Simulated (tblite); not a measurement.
# C5H7FO4S2: the cost of one run

Computed with tblite 0.8.0 and PySCF 2.14.0; each step states its level. No surroundings beyond the atoms listed, unless a continuum is named. Atoms count from 0, parts from 1.

## Step 1: Starting point

19 atoms, charge 0, multiplicity 1; geometry: rigid parts in contact. Parts: 1 = atoms 0–10, `FCc1co[cH+]s1`, charge 1; 2 = atoms 11–18, `CS(=O)(=O)[O-]`, charge -1.

## Step 2: Search for minima with GFN2-xTB

Job settings and geometry (Å):

```
{"job": {"kind": "dock", "xc": "GFN2-xTB", "basis": "xTB"}, "charge": 0, "multiplicity": 1, "parts": [{"atoms": "0-10", "charge": 1, "multiplicity": 1}, {"atoms": "11-18", "charge": -1, "multiplicity": 1}]}
F     -2.102265    -0.641560    -1.301364
C     -1.760328    -0.026493    -0.136472
C     -0.273563    -0.012357    -0.035568
C      0.550131     0.489587     0.924285
O      1.844034     0.314333     0.667772
C      2.069018    -0.299979    -0.445859
S      0.683063    -0.727691    -1.298503
H     -2.175968     0.989581    -0.157766
H     -2.217726    -0.590006     0.687507
H      0.295358     0.995227     1.841012
H      3.088245    -0.490642    -0.745044
C      1.936244    -3.901910     2.059119
S      1.580141    -2.149377     2.508370
O      2.662351    -1.385022     1.887814
O      0.260789    -1.883642     1.934519
O      1.604739    -2.132961     3.971161
H      1.929648    -3.972716     0.980071
H      1.160906    -4.515845     2.496355
H      2.908039    -4.151730     2.462074
```

Method: GFN2-xTB search for minima from random contacts, gas phase.

Started as:

```sh
OMP_NUM_THREADS=1 python cluster_run.py task.json out
```

This one command runs all jobs of the session in turn.

Q: Estimate the wall time of this first job on 1 thread of Intel Xeon Platinum 8259CL at 2.50GHz, shared host.

About 18 s.
